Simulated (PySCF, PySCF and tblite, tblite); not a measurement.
# C8H11FO: conformers and averaged spectra

Aim: find the conformers of C8H11FO (`CO[C@@H]1C=CCC=C1CF`), weigh them, and average their properties.

Computed with tblite 0.8.0 (tight binding) and PySCF 2.14.0 (DFT, with response routines of our own); each step states its level. Atoms count from 0 throughout.

## (1) The molecule as given

21 atoms, charge 0, multiplicity 1; geometry from: MMFF94s geometry.

Bonds of the start (Å): C0–H10 1.09, C0–H11 1.08, C0–H12 1.10, C0–O1 1.44, C2–C3 1.51, C2–C7 1.52, C2–H13 1.09, C3–C4 1.34, C3–H14 1.08, C4–C5 1.50, C4–H15 1.08, C5–C6 1.51, C5–H16 1.09, C5–H17 1.10, C6–C7 1.36, C6–H18 1.09, C7–C8 1.49, C8–F9 1.37, C8–H19 1.10, C8–H20 1.09, O1–C2 1.43.

## (2) GFN2-xTB relaxation, conformer 1

The job: settings as JSON, then the geometry in Å.

```
{"job": {"xc": "GFN2-xTB", "basis": "xTB", "kind": "relax"}, "charge": 0, "multiplicity": 1}
C      2.799900    -0.452500    -0.538100
O      1.484700     0.014600    -0.884000
C      0.522100    -0.309600     0.122200
C     -0.162000    -1.587300    -0.284500
C     -1.485900    -1.716200    -0.463700
C     -2.445800    -0.566100    -0.335300
C     -1.770200     0.733900     0.018600
C     -0.436000     0.868800     0.219400
C      0.202600     2.173900     0.560100
F     -0.735800     3.139900     0.823800
H      2.797100    -1.537000    -0.403900
H      3.464000    -0.198700    -1.356000
H      3.141600     0.048000     0.381100
H      0.989200    -0.443700     1.098500
H      0.470800    -2.457300    -0.398700
H     -1.906400    -2.674900    -0.741500
H     -2.978200    -0.434300    -1.275200
H     -3.181000    -0.813200     0.439100
H     -2.419700     1.603300     0.115100
H      0.822100     2.082000     1.462000
H      0.818000     2.543400    -0.260200
```

Command:

```sh
> OMP_NUM_THREADS=1 python ens_run.py task.json out
```

This one command runs the whole study; its stages follow in the order run.

Standard output:

```text
step      E/eV     max force
  0    -856.75095    2.000
  1    -856.81679    1.430
  2    -856.84698    0.266
  3    -856.85299    0.178
  4    -856.85995    0.173
  5    -856.86149    0.166
  6    -856.86338    0.142
  7    -856.86542    0.072
  8    -856.86621    0.075
  9    -856.86709    0.063
 10    -856.86756    0.060
 11    -856.86809    0.052
 12    -856.86863    0.062
 13    -856.86920    0.065
 14    -856.86967    0.059
 15    -856.87004    0.044
 16    -856.87035    0.036
 17    -856.87035    0.036
 18    -856.87049    0.029
 19    -856.87076    0.039
 20    -856.87088    0.036
 21    -856.87110    0.049
 22    -856.87132    0.044
 23    -856.87146    0.035
 24    -856.87167    0.060
 25    -856.87189    0.064
 26    -856.87213    0.047
 27    -856.87236    0.039
 28    -856.87265    0.054
 29    -856.87298    0.061
 30    -856.87334    0.049
 31    -856.87376    0.050
 32    -856.87432    0.063
 33    -856.87508    0.089
 34    -856.87589    0.085
 35    -856.87651    0.056
 36    -856.87685    0.034
 37    -856.87710    0.039
 38    -856.87742    0.056
 39    -856.87783    0.062
 40    -856.87828    0.050
 41    -856.87875    0.045
 42    -856.87926    0.048
 43    -856.87981    0.071
 44    -856.88040    0.071
 45    -856.88093    0.083
 46    -856.88141    0.064
 47    -856.88195    0.057
 48    -856.88266    0.060
 49    -856.88302    0.045
 50    -856.88360    0.060
 51    -856.88396    0.051
 52    -856.88428    0.041
 53    -856.88454    0.040
 54    -856.88478    0.034
 55    -856.88506    0.034
 56    -856.88527    0.026
 57    -856.88545    0.029
 58    -856.88560    0.027
 59    -856.88573    0.026
 60    -856.88582    0.023
 61    -856.88589    0.021
 62    -856.88595    0.018
 63    -856.88601    0.015
 64    -856.88605    0.014
 65    -856.88608    0.016
 66    -856.88611    0.014
 67    -856.88615    0.017
 68    -856.88620    0.016
 69    -856.88625    0.021
 70    -856.88631    0.024
 71    -856.88639    0.024
 72    -856.88650    0.030
 73    -856.88664    0.029
 74    -856.88677    0.022
 75    -856.88684    0.018
 76    -856.88690    0.019
 77    -856.88696    0.015
 78    -856.88702    0.012
 79    -856.88705    0.013
 80    -856.88708    0.012
 81    -856.88710    0.009
 82    -856.88711    0.006
 83    -856.88712    0.005
 84    -856.88712    0.006
 85    -856.88713    0.006
 86    -856.88714    0.006
 87    -856.88714    0.005
 88    -856.88715    0.005
 89    -856.88716    0.008
 90    -856.88716    0.008
 91    -856.88717    0.007
 92    -856.88718    0.006
 93    -856.88718    0.008
 94    -856.88719    0.009
 95    -856.88720    0.005
 96    -856.88720    0.004
 97    -856.88720    0.004
```

Wall time 0.59 s (1 thread of Arm Neoverse V2, shared host).

Relaxing gained 0.136 eV and moved the atoms by 0.21 Å on average (rms).

**GFN2-xTB relaxation, conformer 2**

The job: settings as JSON, then the geometry in Å.

```
{"job": {"xc": "GFN2-xTB", "basis": "xTB", "kind": "relax"}, "charge": 0, "multiplicity": 1}
C      2.534000     1.267500     0.012900
O      1.541500     0.321000    -0.384800
C      0.453900     0.260000     0.537500
C      0.604200    -0.980300     1.349500
C     -0.302500    -1.980000     1.402300
C     -1.580700    -1.951600     0.600100
C     -1.736100    -0.710300    -0.239600
C     -0.823700     0.289700    -0.274600
C     -1.015300     1.507800    -1.116700
F     -0.978100     2.626800    -0.334400
H      2.096400     2.276600     0.006200
H      2.920200     1.030100     1.006600
H      3.339700     1.237000    -0.699100
H      0.445500     1.126800     1.209800
H      1.509900    -1.062700     1.948700
H     -0.120600    -2.852400     2.023600
H     -1.603600    -2.825200    -0.049500
H     -2.425400    -2.030200     1.292300
H     -2.645800    -0.651400    -0.823600
H     -0.232200     1.598300    -1.871100
H     -1.990300     1.519400    -1.626700
```

Standard output:

```text
step      E/eV     max force
  0    -856.72555    2.037
  1    -856.78634    1.575
  2    -856.82461    0.256
  3    -856.83070    0.180
  4    -856.83817    0.154
  5    -856.83984    0.143
  6    -856.84202    0.107
  7    -856.84348    0.095
  8    -856.84417    0.060
  9    -856.84483    0.059
 10    -856.84530    0.059
 11    -856.84572    0.045
 12    -856.84610    0.052
 13    -856.84648    0.056
 14    -856.84684    0.060
 15    -856.84715    0.051
 16    -856.84739    0.033
 17    -856.84739    0.033
 18    -856.84748    0.024
 19    -856.84766    0.031
 20    -856.84772    0.032
 21    -856.84783    0.030
 22    -856.84797    0.028
 23    -856.84805    0.025
 24    -856.84819    0.043
 25    -856.84832    0.037
 26    -856.84845    0.030
 27    -856.84859    0.026
 28    -856.84876    0.037
 29    -856.84896    0.042
 30    -856.84916    0.038
 31    -856.84937    0.028
 32    -856.84961    0.038
 33    -856.84991    0.049
 34    -856.85019    0.046
 35    -856.85038    0.028
 36    -856.85051    0.023
 37    -856.85065    0.030
 38    -856.85081    0.031
 39    -856.85099    0.037
 40    -856.85118    0.039
 41    -856.85141    0.041
 42    -856.85171    0.048
 43    -856.85210    0.052
 44    -856.85254    0.061
 45    -856.85305    0.062
 46    -856.85366    0.065
 47    -856.85440    0.081
 48    -856.85515    0.070
 49    -856.85582    0.064
 50    -856.85638    0.061
 51    -856.85610    0.092
 52    -856.85721    0.067
 53    -856.85755    0.048
 54    -856.85815    0.049
 55    -856.85848    0.049
 56    -856.85898    0.051
 57    -856.85943    0.046
 58    -856.85976    0.043
 59    -856.86015    0.037
 60    -856.86048    0.048
 61    -856.86076    0.044
 62    -856.86109    0.033
 63    -856.86135    0.030
 64    -856.86153    0.029
 65    -856.86166    0.023
 66    -856.86175    0.019
 67    -856.86184    0.022
 68    -856.86190    0.022
 69    -856.86196    0.035
 70    -856.86203    0.024
 71    -856.86212    0.022
 72    -856.86221    0.023
 73    -856.86226    0.022
 74    -856.86233    0.018
 75    -856.86240    0.015
 76    -856.86246    0.013
 77    -856.86249    0.013
 78    -856.86252    0.014
 79    -856.86254    0.013
 80    -856.86257    0.013
 81    -856.86259    0.016
 82    -856.86262    0.016
 83    -856.86265    0.016
 84    -856.86269    0.017
 85    -856.86273    0.016
 86    -856.86277    0.017
 87    -856.86282    0.014
 88    -856.86287    0.013
 89    -856.86292    0.012
 90    -856.86295    0.013
 91    -856.86297    0.013
 92    -856.86299    0.009
 93    -856.86301    0.009
 94    -856.86303    0.009
 95    -856.86304    0.007
 96    -856.86304    0.006
 97    -856.86305    0.006
 98    -856.86306    0.006
 99    -856.86307    0.006
100    -856.86308    0.007
101    -856.86309    0.007
102    -856.86311    0.009
103    -856.86313    0.009
104    -856.86315    0.007
105    -856.86316    0.008
106    -856.86317    0.008
107    -856.86319    0.009
108    -856.86320    0.008
109    -856.86321    0.007
110    -856.86322    0.006
111    -856.86323    0.005
112    -856.86324    0.006
113    -856.86324    0.006
114    -856.86325    0.007
115    -856.86327    0.011
116    -856.86329    0.013
117    -856.86331    0.014
118    -856.86334    0.012
119    -856.86337    0.011
120    -856.86339    0.011
121    -856.86342    0.012
122    -856.86345    0.013
123    -856.86347    0.014
124    -856.86350    0.011
125    -856.86352    0.012
126    -856.86355    0.014
127    -856.86359    0.022
128    -856.86365    0.025
129    -856.86371    0.022
130    -856.86378    0.021
131    -856.86387    0.024
132    -856.86398    0.024
133    -856.86413    0.029
134    -856.86429    0.031
135    -856.86441    0.033
136    -856.86449    0.031
137    -856.86458    0.030
138    -856.86467    0.020
139    -856.86481    0.014
140    -856.86485    0.018
141    -856.86492    0.018
142    -856.86498    0.014
143    -856.86503    0.013
144    -856.86506    0.013
145    -856.86507    0.014
146    -856.86509    0.010
147    -856.86511    0.009
148    -856.86513    0.010
149    -856.86515    0.012
150    -856.86516    0.012
151    -856.86518    0.009
152    -856.86520    0.009
153    -856.86523    0.010
154    -856.86525    0.011
155    -856.86528    0.011
156    -856.86532    0.013
157    -856.86537    0.017
158    -856.86542    0.017
159    -856.86548    0.019
160    -856.86551    0.022
161    -856.86555    0.015
162    -856.86557    0.012
163    -856.86561    0.011
164    -856.86564    0.010
165    -856.86567    0.011
166    -856.86569    0.009
167    -856.86571    0.009
168    -856.86573    0.009
169    -856.86574    0.007
170    -856.86576    0.007
171    -856.86577    0.009
172    -856.86579    0.013
173    -856.86582    0.014
174    -856.86586    0.012
175    -856.86588    0.014
176    -856.86590    0.013
177    -856.86592    0.008
178    -856.86595    0.010
179    -856.86598    0.009
180    -856.86600    0.010
181    -856.86602    0.009
182    -856.86605    0.010
183    -856.86608    0.012
184    -856.86610    0.012
185    -856.86612    0.013
186    -856.86615    0.012
187    -856.86617    0.009
188    -856.86620    0.011
189    -856.86622    0.010
190    -856.86623    0.007
191    -856.86624    0.004
```

Run time: 1.1 s. Hardware: 1 thread of Arm Neoverse V2, shared host.

Gain 0.141 eV; displacement 0.37 Å root mean square.

(Part 1 of 2 ends here.)
